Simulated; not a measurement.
# TeSe3: the cost of one run

Method: DFT PBE, scalar-relativistic, plane waves, PAW.

**1. The starting structure**

The structure is cubic, space group Fm-3m (No. 225). Conventional cell: a = 7.982 Å, b = 7.982 Å, c = 7.982 Å, α = 90.00°, β = 90.00°, γ = 90.00°. Te (site symmetry m-3m) has 8 Se at 3.46 Å as nearest neighbours. Se (site symmetry m-3m) is surrounded by 8 Se at 3.46 Å. Se (site symmetry -43m) is surrounded by 4 Te at 3.46 Å and 4 Se at 3.46 Å.

Coordinates:

```
CELL_PARAMETERS angstrom
0.00000 3.99080 3.99080
3.99080 0.00000 3.99080
3.99080 3.99080 0.00000
ATOMIC_POSITIONS crystal
Te 0.00000 0.00000 0.00000
Se 0.50000 0.50000 0.50000
Se 0.25000 0.25000 0.25000
Se 0.75000 0.75000 0.75000
```

(A quick probe on a coarse mesh, which set the mesh and smearing, is not shown.)

**3. A loose first relaxation**

Input file input.yaml:

```yaml
crystal:
  lattice:
    - [0.0, 3.9907969815, 3.9907969815]
    - [3.9907969815, 0.0, 3.9907969815]
    - [3.9907969815, 3.9907969815, 0.0]
  atoms:
    - { symbol: Te, position: [0.0, 0.0, 0.0] }
    - { symbol: Se, position: [0.5, 0.5, 0.5] }
    - { symbol: Se, position: [0.25, 0.25, 0.25] }
    - { symbol: Se, position: [0.75, 0.75, 0.75] }
basis:
  ecutwfc: 420
kpoints:
  mp_grid: { grid: [4, 4, 4] }
hamiltonian:
  xc: pbe
scf:
  occupations: { method: gaussian, width: 0.1 }
  lower_state_search: "off"
output:
  forces: true
  stress: true
  eigenvalues: true
relax:
  adjacent_minimum: "off"
  f_tol: 0.04
  max_steps: 70
  cell: { stress_tol: 0.4 }
```

The run is started by

```
> dft run input.yaml --threads 1 --pin off --max-ram 2560MiB --backend cpu --events-out ev --progress --plain --runs-dir out
```

**Question.** How long does this run take on 1 thread of Intel Xeon Platinum 8259CL at 2.50GHz (Skylake/Cascade Lake), shared host, and how much memory does it need?

About 20 s, with a peak of 0.43 GiB.
